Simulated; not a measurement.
# CsOs2: one candidate of a structure search, part 2 of 2

The task: take a trial cell of CsOs2 to zero force and stress.

DFT PBE, scalar-relativistic, plane waves, PAW.

## (5) Full relaxation

The end of the coarse run is made exact in the group found at a tolerance of 0.06 Å and reduced to its primitive cell.

Contents of input.yaml:

```yaml
crystal:
  lattice:
    - [0.0, 3.2515676592, 3.2515676592]
    - [3.2515676592, 0.0, 3.2515676592]
    - [3.2515676592, 3.2515676592, 0.0]
  atoms:
    - { symbol: Cs, position: [0.0, 0.0, 0.0] }
    - { symbol: Os, position: [0.75, 0.75, 0.75] }
    - { symbol: Os, position: [0.5, 0.5, 0.5] }
basis:
  ecutwfc: 420
kpoints:
  mp_grid: { grid: [12, 12, 12] }
hamiltonian:
  xc: pbe
scf:
  occupations: { method: gaussian, width: 0.1 }
output:
  forces: true
  stress: true
  eigenvalues: true
  write_density: true
  write_potential: true
  elf: true
  volumetric_format: npy
relax:
  adjacent_minimum: "off"
  f_tol: 0.01
  max_steps: 80
  cell: { stress_tol: 0.05 }
```

Launch:

```console
> dft run input.yaml --threads 1 --pin off --max-ram 2048MiB --backend cpu --events-out ev --progress --plain --runs-dir out
```

What it wrote:

```text
Warning: RAYON_NUM_THREADS=1 ignored (pool sized by the plan → 1); use --threads N
Engine: dft, aarch64-unknown-linux-gnu
Pseudopotentials: kind: paw
Pseudopotential: Cs, paw, valence charge 9, recommended cutoff 420 eV (normal), Cs.paw
Pseudopotential: Os, paw, valence charge 16, recommended cutoff 420 eV (normal), Os.paw
Functional definition: PBE
  parameter kappa = 0.804
  parameter beta = 0.06672455060314922
  exchange = pbe_x(kappa = kappa, mu = beta*pi^2/3)
  correlation = pbe_c(beta = beta)
Crystal: 3 atoms, lattice volume = 68.756 Å³
Basis set: ecut = 420 eV, 1363 PW (Γ), exchange–correlation on 64×64×64 points (8 copies of the dense FFT grid, shifted against one another)
Bands: 25, of which v1, the nominal top of the filled ones, is band 21 counted from 1 (20 counted from 0)
Symmetry: 24 space group operations
Space group: F-43m (ITA 216), of the structure as read, at distance tolerance 4.1e-5 Å
k-points: 72 of 1728 (time reversal used)
Non-local potential: Cs, projectors of the file, l = 0: 3, l = 1: 2, l = 2: 2, l = 3: 2
Non-local potential: Os, projectors of the file, l = 0: 3, l = 1: 2, l = 2: 2, l = 3: 1
PAW form: soft (Blöchl's): semilocal exchange-correlation on the pseudo side does not see the compensation charge
PAW one-centre angular grid: Cs, 194 points (default); XC on 64 Gauss nodes
PAW one-centre angular grid: Os, 590 points (default); XC on 64 Gauss nodes
Initial density: superposition of atomic densities (neutral atoms: chi_scale 0, normalization atom), corrected by the library's trained network
Initial wavefunctions: pseudopotential atomic-orbital guess
Functional: x = pbe(κ = 0.804, μ = 0.2195149727645171), c = pbe(β = 0.06672455060314922)
SCF iter   1: F=—  HF=-28432.427715 eV  |F-HF|=—  |Δ(HF+E_count)|=         —  Δρ=1.93e-2  dr2=4.59e-1  ethr=1.77e-3  ⟨swp⟩=5.1  Hψ=7623  notcnv=0
preconditioner: auto → Kerker (q_TF=auto, 2.503 Å⁻¹)  [metal: Δε(μ)=0.022 eV  Ē_g=7.075 eV  σ=0.100 eV  W_gap=0.13  n_scr=14 (ndim 8)  ℏωp=22.4 eV  f_vac=0.007  D(μ)=3.89/eV (n_scr^D=26)]
SCF iter   2: F=—  HF=-28432.397640 eV  |F-HF|=—  |Δ(HF+E_count)|=   3.01e-2  Δρ=1.00e-2  dr2=1.18e-1  ethr=1.12e-3  ⟨swp⟩=1.0  Hψ=2376  notcnv=0
SCF iter   3: F=—  HF=-28432.385416 eV  |F-HF|=—  |Δ(HF+E_count)|=   1.22e-2  Δρ=1.32e-3  dr2=2.10e-3  ethr=2.87e-4  ⟨swp⟩=1.2  Hψ=1814  notcnv=0
SCF iter   4: F=—  HF=-28432.385609 eV  |F-HF|=—  |Δ(HF+E_count)|=   1.93e-4  Δρ=4.28e-4  dr2=2.75e-4  ethr=5.12e-6  ⟨swp⟩=2.0  Hψ=2640  notcnv=0
SCF iter   5: F=—  HF=-28432.385689 eV  |F-HF|=—  |Δ(HF+E_count)|=   7.97e-5  Δρ=1.57e-4  dr2=4.01e-5  ethr=6.71e-7  ⟨swp⟩=2.0  Hψ=2483  notcnv=0
SCF iter   6: F=—  HF=-28432.385699 eV  |F-HF|=—  |Δ(HF+E_count)|=   1.06e-5  Δρ=5.33e-5  dr2=3.42e-6  ethr=9.78e-8  ⟨swp⟩=2.0  Hψ=2577  notcnv=0
SCF iter   7: F=—  HF=-28432.385701 eV  |F-HF|=—  |Δ(HF+E_count)|=   1.43e-6  Δρ=1.40e-5  dr2=1.85e-7  ethr=8.35e-9  ⟨swp⟩=2.0  Hψ=2560  notcnv=0
SCF iter   8: F=-28432.385701 eV  HF=-28432.385701 eV  |F-HF|=2.62e-10  |Δ(HF+E_count)|=   9.82e-8  Δρ=2.26e-6  dr2=3.93e-9  ethr=2.44e-10  ⟨swp⟩=8.5  Hψ=11129  notcnv=0
SCF 1 converged in 8 iterations: F = -28432.385701 eV  dr2 = 3.93e-9
relax step   1: F+E_penalty+E_count = -28432.38570100 eV  Δ(F+E_penalty+E_count) = +0.000e0 eV  max|allowed force component| = 1.789e-16 eV/Å  Δτ_max = 0.0000 Å  P = -0.111 GPa  Ω = 68.756 Å³  (8 SCF iters, dr2 threshold 1.00e-7 eV, accepted)
Crystal: 3 atoms, lattice volume = 68.572 Å³
Initial density: handed on by an earlier stage of this run
Initial wavefunctions: those handed on with the density
iter 1 solved again at ethr=9.65e-8 eV; its pass at ethr=3.10e-3 eV (dr2=3.96e-5 eV) is discarded
SCF iter   1: F=—  HF=-28432.385725 eV  |F-HF|=—  |Δ(HF+E_count)|=         —  Δρ=1.72e-4  dr2=4.06e-5  ethr=9.65e-8  ⟨swp⟩=2.2  Hψ=8656  notcnv=0
preconditioner: auto → LDOS  [metal: Δε(μ)=0.029 eV  Ē_g=7.033 eV  σ=0.100 eV  W_gap=0.16  n_scr=14 (ndim 8)  ℏωp=22.4 eV  f_vac=0.020  D(μ)=4.04/eV (n_scr^D=50)  β→1.0]
SCF iter   2: F=—  HF=-28432.385714 eV  |F-HF|=—  |Δ(HF+E_count)|=   1.08e-5  Δρ=4.66e-5  dr2=2.18e-6  ethr=9.65e-8  ⟨swp⟩=2.5  Hψ=2681  notcnv=0
SCF iter   3: F=—  HF=-28432.385713 eV  |F-HF|=—  |Δ(HF+E_count)|=   1.02e-6  Δρ=1.80e-5  dr2=2.15e-7  ethr=5.31e-9  ⟨swp⟩=2.1  Hψ=2512  notcnv=0
SCF iter   4: F=-28432.385713 eV  HF=-28432.385713 eV  |F-HF|=1.10e-8  |Δ(HF+E_count)|=   5.85e-8  Δρ=4.42e-6  dr2=1.44e-8  ethr=7.46e-11  ⟨swp⟩=8.0  Hψ=11132  notcnv=0
SCF 2 converged in 4 iterations: F = -28432.385713 eV  dr2 = 1.44e-8
relax step   2: F+E_penalty+E_count = -28432.38571322 eV  Δ(F+E_penalty+E_count) = -1.221e-5 eV  max|allowed force component| = 2.961e-16 eV/Å  Δτ_max = 0.0000 Å  P = +0.143 GPa  Ω = 68.572 Å³  energy of the carried Pulay correction = +3.046e-5 eV  (4 SCF iters, dr2 threshold 3.06e-8 eV, rejected (line search))
Crystal: 3 atoms, lattice volume = 68.676 Å³
iter 1 solved again at ethr=3.00e-8 eV; its pass at ethr=3.10e-3 eV (dr2=1.23e-5 eV) is discarded
SCF iter   1: F=—  HF=-28432.385746 eV  |F-HF|=—  |Δ(HF+E_count)|=         —  Δρ=9.72e-5  dr2=1.27e-5  ethr=3.00e-8  ⟨swp⟩=2.2  Hψ=8666  notcnv=0
preconditioner: auto → LDOS  [metal: Δε(μ)=0.031 eV  Ē_g=7.027 eV  σ=0.100 eV  W_gap=0.18  n_scr=14 (ndim 8)  ℏωp=22.4 eV  f_vac=0.021  D(μ)=4.04/eV (n_scr^D=50)  β→1.0]
SCF iter   2: F=—  HF=-28432.385743 eV  |F-HF|=—  |Δ(HF+E_count)|=   2.62e-6  Δρ=2.74e-5  dr2=7.46e-7  ethr=3.00e-8  ⟨swp⟩=2.3  Hψ=2589  notcnv=0
SCF iter   3: F=—  HF=-28432.385742 eV  |F-HF|=—  |Δ(HF+E_count)|=   1.32e-6  Δρ=1.14e-5  dr2=8.29e-8  ethr=1.82e-9  ⟨swp⟩=2.3  Hψ=2860  notcnv=0
SCF iter   4: F=—  HF=-28432.385742 eV  |F-HF|=—  |Δ(HF+E_count)|=   2.43e-8  Δρ=2.43e-6  dr2=4.55e-9  ethr=2.02e-10  ⟨swp⟩=2.0  Hψ=3230  notcnv=0
SCF iter   5: F=—  HF=-28432.385742 eV  |F-HF|=—  |Δ(HF+E_count)|=  6.48e-10  Δρ=2.79e-7  dr2=3.34e-11  ethr=1.11e-11  ⟨swp⟩=2.1  Hψ=2540  notcnv=0
SCF iter   6: F=-28432.385742 eV  HF=-28432.385742 eV  |F-HF|=3.64e-12  |Δ(HF+E_count)|=  2.18e-11  Δρ=6.32e-8  dr2=3.18e-12  ethr=1.00e-12  ⟨swp⟩=5.2  Hψ=7621  notcnv=0
SCF 3 converged in 6 iterations: F = -28432.385742 eV  dr2 = 3.18e-12
relax step   3: F+E_penalty+E_count = -28432.38574207 eV  Δ(F+E_penalty+E_count) = -4.107e-5 eV  max|allowed force component| = 2.294e-16 eV/Å  Δτ_max = 0.0000 Å  P = -0.000 GPa  Ω = 68.676 Å³  energy of the carried Pulay correction = +1.330e-5 eV  (6 SCF iters, accepted)
Initial wavefunctions: pseudopotential atomic-orbital guess (no wavefunctions were taken with the density)
iter 1 solved again at ethr=1.49e-7 eV; its pass at ethr=3.10e-3 eV (dr2=6.09e-5 eV) is discarded
SCF iter   1: F=—  HF=-28432.385725 eV  |F-HF|=—  |Δ(HF+E_count)|=         —  Δρ=2.86e-6  dr2=8.51e-10  ethr=1.49e-7  ⟨swp⟩=3.0  Hψ=12559  notcnv=0
eigensolver tolerance schedule: the retry pair's looser diagonalisation over-reported the residual by 71548.88 of it (diagonalisation noise at an unbounded share of the residual, at the tolerance the schedule requests for it); recorded, not acted on — ethr = c·dr2/N_el stays at c = 1.0e-1
preconditioner: auto → LDOS  [metal: Δε(μ)=0.031 eV  Ē_g=7.027 eV  σ=0.100 eV  W_gap=0.17  n_scr=14 (ndim 8)  ℏωp=22.4 eV  f_vac=0.021  D(μ)=4.04/eV (n_scr^D=50)  β→1.0]
SCF iter   2: F=—  HF=-28432.385723 eV  |F-HF|=—  |Δ(HF+E_count)|=   1.30e-6  Δρ=3.74e-7  dr2=8.48e-11  ethr=2.08e-12  ⟨swp⟩=3.3  Hψ=4776  notcnv=0
SCF iter   3: F=-28432.385723 eV  HF=-28432.385723 eV  |F-HF|=3.64e-12  |Δ(HF+E_count)|=  1.82e-11  Δρ=1.03e-7  dr2=9.65e-12  ethr=1.00e-12  ⟨swp⟩=6.9  Hψ=8605  notcnv=0
SCF 4 converged in 3 iterations: F = -28432.385723 eV  dr2 = 9.65e-12
relax step   4: F+E_penalty+E_count = -28432.38572326 eV  Δ(F+E_penalty+E_count) = +1.881e-5 eV  max|allowed force component| = 1.638e-16 eV/Å  Δτ_max = 0.0000 Å  P = +0.000 GPa  Ω = 68.676 Å³  stress off target by 2.68e-4 GPa  SCF on the basis re-selected at this cell (its energy is not comparable with the rows above)  (3 SCF iters)
basis re-selected at this cell: Δ(F+E_penalty+E_count) = +1.881e-5 eV, ΔP = +0.000 GPa vs the last step (what re-selecting the basis moved, of the pressure what is left beyond the Pulay correction that the steps carried, after the strain that the cell walked since its last selection, with what the two solves' SCF thresholds leave and, on support functions, any second-order correction that the steps lacked; it is no measure of the basis error at this ecutwfc). This SCF's stress stands 2.68e-4 GPa from its target on what of the cell is left free (relax.cell.stress_tol is 5.00e-2 GPa) and its largest allowed force component is 1.64e-16 eV/Å (relax.f_tol is 1.00e-2 eV/Å): within both
SCF converged after 3 iterations
Free energy (F): -28432.385723 eV
Harris-Foulkes:  -28432.385723 eV  (|F-HF|=3.64e-12)
Internal energy: -28432.365529 eV  (E = F + TS)
E sigma→0 (E₀):  -28432.375626 eV
Entropy (-TS):   -0.020194 eV (-6.731 meV/atom)
Fermi energy:    14.939704 eV
--- Per-component energies (eV) ---
  E_band       = -419.884112
  E_kinetic    = 1272.878911
  E_local      = -3146.027422  (includes V_loc(G=0)·N_el)
  E_nonlocal   = 28.083433
  E_hartree    = 1278.906973
  E_xc         = -706.025942
  E_vxc        = -692.424863  (∫ρ·V_xc dr)
  E_paw        = -23090.762245  (= ΣΔE_a)
  E_vpaw       = -440.207811  (= ΣTr[D̂ρ^β])
  E_aug_tail   = -0.000143  (compensation charges beyond the density's cutoff)
  E_ewald      = -4069.419093
  E_smearing   = -0.020194  (= −TS)
  E_closure    = 0.000000  (closes the sum)
  Σ components = -28432.385723   (vs F -28432.385723, Δ=0.00e0)
--- Forces (eV/Å), atoms counted from 1 ---
  atom   1  Cs     0.00000000    -0.00000000     0.00000000
  atom   2  Os    -0.00000000     0.00000000     0.00000000
  atom   3  Os    -0.00000000     0.00000000     0.00000000
  max |Σ_I F_I| component: 2.86e-16 eV/Å
--- Stress (GPa, compression-positive) ---
        0.000268       0.000000       0.000000
        0.000000       0.000268       0.000000
        0.000000       0.000000       0.000268
  P = ⅓ Tr σ = 0.0003 GPa (0.003 kbar)
--- Band table (eV; the first three rows and the last of 72) ---
  k-point 0: bands = ["-71.3335", "-70.8036", "-30.8058", "-30.8058", "-30.8058", "-30.2251", "-30.2251", "-30.2251", "-7.1154", "5.6025", "5.6025", "5.6025", "9.6965", "11.1238", "11.1238", "12.3261", "12.3261", "12.3261", "14.1618", "14.1618", "14.1618", "15.2976", "15.2976", "19.9025", "19.9025"]
  k-point 1: bands = ["-71.3334", "-70.8036", "-30.8062", "-30.8062", "-30.8056", "-30.2254", "-30.2246", "-30.2246", "-7.1061", "5.4998", "5.5925", "5.5925", "9.9073", "11.1834", "11.1834", "12.1942", "12.3014", "12.3014", "14.2008", "14.2008", "14.2558", "15.2842", "15.2842", "19.0616", "19.7137"]
  k-point 2: bands = ["-71.3334", "-70.8037", "-30.8076", "-30.8076", "-30.8054", "-30.2264", "-30.2232", "-30.2232", "-7.0806", "5.2571", "5.5659", "5.5659", "10.4564", "11.3475", "11.3475", "11.9129", "12.2451", "12.2451", "14.3017", "14.3017", "14.4231", "15.2382", "15.2382", "17.9658", "19.2723"]
  k-point 71: bands = ["-71.3328", "-70.8043", "-30.8230", "-30.8214", "-30.7894", "-30.2440", "-30.2101", "-30.2097", "-6.9500", "4.9817", "5.2905", "5.4411", "10.5050", "11.7080", "11.7116", "11.8084", "12.0894", "13.3807", "13.5598", "13.9173", "15.2394", "15.3164", "16.0712", "16.5429", "17.1317"]
--- Relaxed structure (3 steps of the walk, 2 accepted, 1 SCFs on fresh bases) ---
  F+E_penalty+E_count = -28432.38572326 eV   max|allowed force component| = 1.638e-16 eV/Å   (the final SCF, on the basis selected at the relaxed cell)
  cell:  # Å, volume = 68.6755 Å³
    - [-5.095372032895589e-34, 3.250303852772723, 3.250303852772723]
    - [3.250303852772723, -7.897826650988163e-34, 3.250303852772723]
    - [3.250303852772723, 3.250303852772723, -9.935975464146399e-34]
  atoms:
    - { symbol: Cs, position: [-2.8774760616628074e-34, 3.407571267519031e-34, 3.5026901938850845e-34] }
    - { symbol: Os, position: [0.75, 0.75, 0.75] }
    - { symbol: Os, position: [0.5, 0.5, 0.5] }
```

Wall time 58 s (1 thread of Arm Neoverse V1, shared host); peak memory 0.44 GiB.

The steps of the relaxation:

| step | energy from step 1 (eV/cell) | largest force component (eV/Å) | pressure (GPa) | volume (Å³) |
| --- | --- | --- | --- | --- |
| 1 | 0.0000 | 0.0000 | -0.11 | 68.76 |
| 2 | 0.0000 | 0.0000 | 0.14 | 68.57 |
| 3 | 0.0000 | 0.0000 | 0.00 | 68.68 |
| 4 | 0.0000 | 0.0000 | 0.00 | 68.68 |

Step 1 is the start. Step 4 repeats the geometry before it on a plane-wave basis chosen anew for that cell, so its energy need not be comparable with the rows above. Step 2 was tried and not accepted.

Lengths and angles in the start's conventional setting:

|  | before | after | change |
| --- | --- | --- | --- |
| a (Å) | 6.503 | 6.501 | 0.0 % |
| b (Å) | 6.503 | 6.501 | 0.0 % |
| c (Å) | 6.503 | 6.501 | 0.0 % |
| volume (Å³/atom) | 22.92 | 22.89 | -0.1 % |
| shortest distance (Å) | 2.816 | 2.815 | 0.0 % |
| space group (0.01 Å) | F-43m | F-43m | same |

The run keeps the 24 symmetry operations of the start, so it could not have lowered the symmetry.

The maps below are laid out on this run's own conventional cell (a, b, c = 6.501, 6.501, 6.501 Å).

Density in a lattice plane of the grid's cell (edges 6.50 and 6.50 Å, at 0.000 of the third edge), which holds Cs and Os.

Values in e/Å³, 12 rows by 12 columns:
```
 0.94  1.06  0.41  0.16  0.38  2.30  5.47  2.30  0.38  0.16  0.41  1.06
 0.59  0.41  0.18  0.14  0.20  0.38  0.64  0.38  0.20  0.14  0.18  0.41
 0.19  0.16  0.14  0.13  0.14  0.16  0.19  0.16  0.14  0.13  0.14  0.16
 0.64  0.38  0.20  0.14  0.18  0.41  0.59  0.41  0.18  0.14  0.20  0.38
 5.47  2.30  0.38  0.16  0.41  1.06  0.94  1.06  0.41  0.16  0.38  2.30
 7.84  5.47  0.64  0.19  0.59  0.94 -0.04  0.94  0.59  0.19  0.64  5.47
 5.47  2.30  0.38  0.16  0.41  1.06  0.94  1.06  0.41  0.16  0.38  2.30
 0.64  0.38  0.20  0.14  0.18  0.41  0.59  0.41  0.18  0.14  0.20  0.38
 0.19  0.16  0.14  0.13  0.14  0.16  0.19  0.16  0.14  0.13  0.14  0.16
 0.59  0.41  0.18  0.14  0.20  0.38  0.64  0.38  0.20  0.14  0.18  0.41
 0.94  1.06  0.41  0.16  0.38  2.30  5.47  2.30  0.38  0.16  0.41  1.06
-0.04  0.94  0.59  0.19  0.64  5.47  7.84  5.47  0.64  0.19  0.59  0.94
```
Columns run along the first of these edges and rows up along the second, over one cell in 12 and 12 even steps from the bottom left corner. Atoms in the plane (fractional): Cs at (0.00, 0.00), Cs at (0.50, 0.50), Os at (0.00, 0.50), Os at (0.50, 0.00).

ELF in the same plane.

Values, 12 rows by 12 columns:
```
0.54 0.82 0.56 0.17 0.30 0.52 0.73 0.52 0.30 0.17 0.56 0.82
0.71 0.56 0.21 0.24 0.35 0.30 0.42 0.30 0.35 0.24 0.21 0.56
0.15 0.17 0.24 0.29 0.24 0.17 0.15 0.17 0.24 0.29 0.24 0.17
0.42 0.30 0.35 0.24 0.21 0.56 0.71 0.56 0.21 0.24 0.35 0.30
0.73 0.52 0.30 0.17 0.56 0.82 0.54 0.82 0.56 0.17 0.30 0.52
0.26 0.73 0.42 0.15 0.71 0.54 0.03 0.54 0.71 0.15 0.42 0.73
0.73 0.52 0.30 0.17 0.56 0.82 0.54 0.82 0.56 0.17 0.30 0.52
0.42 0.30 0.35 0.24 0.21 0.56 0.71 0.56 0.21 0.24 0.35 0.30
0.15 0.17 0.24 0.29 0.24 0.17 0.15 0.17 0.24 0.29 0.24 0.17
0.71 0.56 0.21 0.24 0.35 0.30 0.42 0.30 0.35 0.24 0.21 0.56
0.54 0.82 0.56 0.17 0.30 0.52 0.73 0.52 0.30 0.17 0.56 0.82
0.03 0.54 0.71 0.15 0.42 0.73 0.26 0.73 0.42 0.15 0.71 0.54
```
Columns run along the first of these edges and rows up along the second, over one cell in 12 and 12 even steps from the bottom left corner. Atoms in the plane (fractional): Cs at (0.00, 0.00), Cs at (0.50, 0.50), Os at (0.00, 0.50), Os at (0.50, 0.00).

Both are smooth fields of the valence electrons: close to the nuclei they are not physical.

The highest ELF values outside the cores: 0.51 on the Os–Os line, 1.4 Å from Os.

## (6) Changed: accuracy high, ecutwfc left out

Contents of input.yaml:

```yaml
crystal:
  lattice:
    - [0.0, 3.2503038528, 3.2503038528]
    - [3.2503038528, 0.0, 3.2503038528]
    - [3.2503038528, 3.2503038528, 0.0]
  atoms:
    - { symbol: Cs, position: [0.0, 0.0, 0.0] }
    - { symbol: Os, position: [0.75, 0.75, 0.75] }
    - { symbol: Os, position: [0.5, 0.5, 0.5] }
kpoints:
  mp_grid: { grid: [12, 12, 12] }
hamiltonian:
  xc: pbe
scf:
  occupations: { method: gaussian, width: 0.1 }
output:
  forces: true
  eigenvalues: true
  stress: true
accuracy: high
```

Launch:

```console
> dft run input.yaml --threads 1 --pin off --max-ram 2048MiB --backend cpu --events-out ev --progress --plain --runs-dir out
```

What it wrote, shortened:

```text
Warning: RAYON_NUM_THREADS=1 ignored (pool sized by the plan → 1); use --threads N
[...]
[... 4 set-up lines as earlier in the session ...]
[...]
Crystal: 3 atoms, lattice volume = 68.676 Å³
Basis set: ecut = 420 eV, 1363 PW (Γ), exchange–correlation on 72×72×72 points (8 copies of the dense FFT grid, shifted against one another)
Bands: 25, of which v1, the nominal top of the filled ones, is band 21 counted from 1 (20 counted from 0)
[... 2 set-up lines as earlier in the session ...]
k-points: 72 of 1728 (time reversal used)
[...]
SCF iter   1: F=—  HF=-28432.428140 eV  |F-HF|=—  |Δ(HF+E_count)|=         —  Δρ=1.94e-2  dr2=4.62e-1  ethr=1.77e-3  ⟨swp⟩=5.2  Hψ=7626  notcnv=0
[...]
SCF iter  10: F=-28432.385723 eV  HF=-28432.385723 eV  |F-HF|=1.09e-11  |Δ(HF+E_count)|=  1.35e-10  Δρ=6.91e-8  dr2=3.02e-12  ethr=1.00e-12  ⟨swp⟩=4.0  Hψ=6003  notcnv=0
[...]
SCF converged after 10 iterations
Free energy (F): -28432.385723 eV
[...]
E sigma→0 (E₀):  -28432.375626 eV
Entropy (-TS):   -0.020194 eV (-6.731 meV/atom)
Fermi energy:    14.939705 eV
[...]
--- Forces (eV/Å), atoms counted from 1 ---
  atom   1  Cs     0.00000000    -0.00000000    -0.00000000
  atom   2  Os    -0.00000000     0.00000000     0.00000000
  atom   3  Os    -0.00000000    -0.00000000     0.00000000
[...]
--- Stress (GPa, compression-positive) ---
        0.000268      -0.000000       0.000000
       -0.000000       0.000268       0.000000
        0.000000       0.000000       0.000268
  P = ⅓ Tr σ = 0.0003 GPa (0.003 kbar)
--- Band table (eV; the first three rows and the last of 72) ---
[... band rows left out ...]
[...]
```

It took 16 s on 1 thread of Arm Neoverse V1, shared host; peak memory 0.42 GiB.

```tsv
run	ending	energy change	pressure (GPa)	gap (eV)	force (eV/Å)	cycles	time
step 5	converged	0	0.0	0.00	0.00	-	58 s
variant	converged	0.0 meV/atom	0.0	0.00	0.00	10	16 s
```

The changed input (accuracy level) leaves the energy the same to the digits printed.

## (7) Summary of results

The summary covers parts 1 to 2. Changes of volume or cell count from the first structure of part 1.

| quantity | value |
| --- | --- |
| symmetry at the end (tolerance 0.05 Å) | space group F-43m (No. 216) |
| conventional cell | a = 6.501 Å, b = 6.501 Å, c = 6.501 Å, α = 90.00°, β = 90.00°, γ = 90.00° |
| volume | 22.89 Å³/atom |
| energy over the elements | +2.49 eV/atom |
| gap on the mesh | none (metal) |

The space group F-43m (No. 216) is kept, and the volume per atom shrinks by 9.6 % from the first guess. The formation energy is positive, so the separate elements lie lower. No finished test with a distortion of lower symmetry is shown, so the end may be a saddle point. The runs treat Os without spin-orbit coupling. Other magnetic orders were not searched.
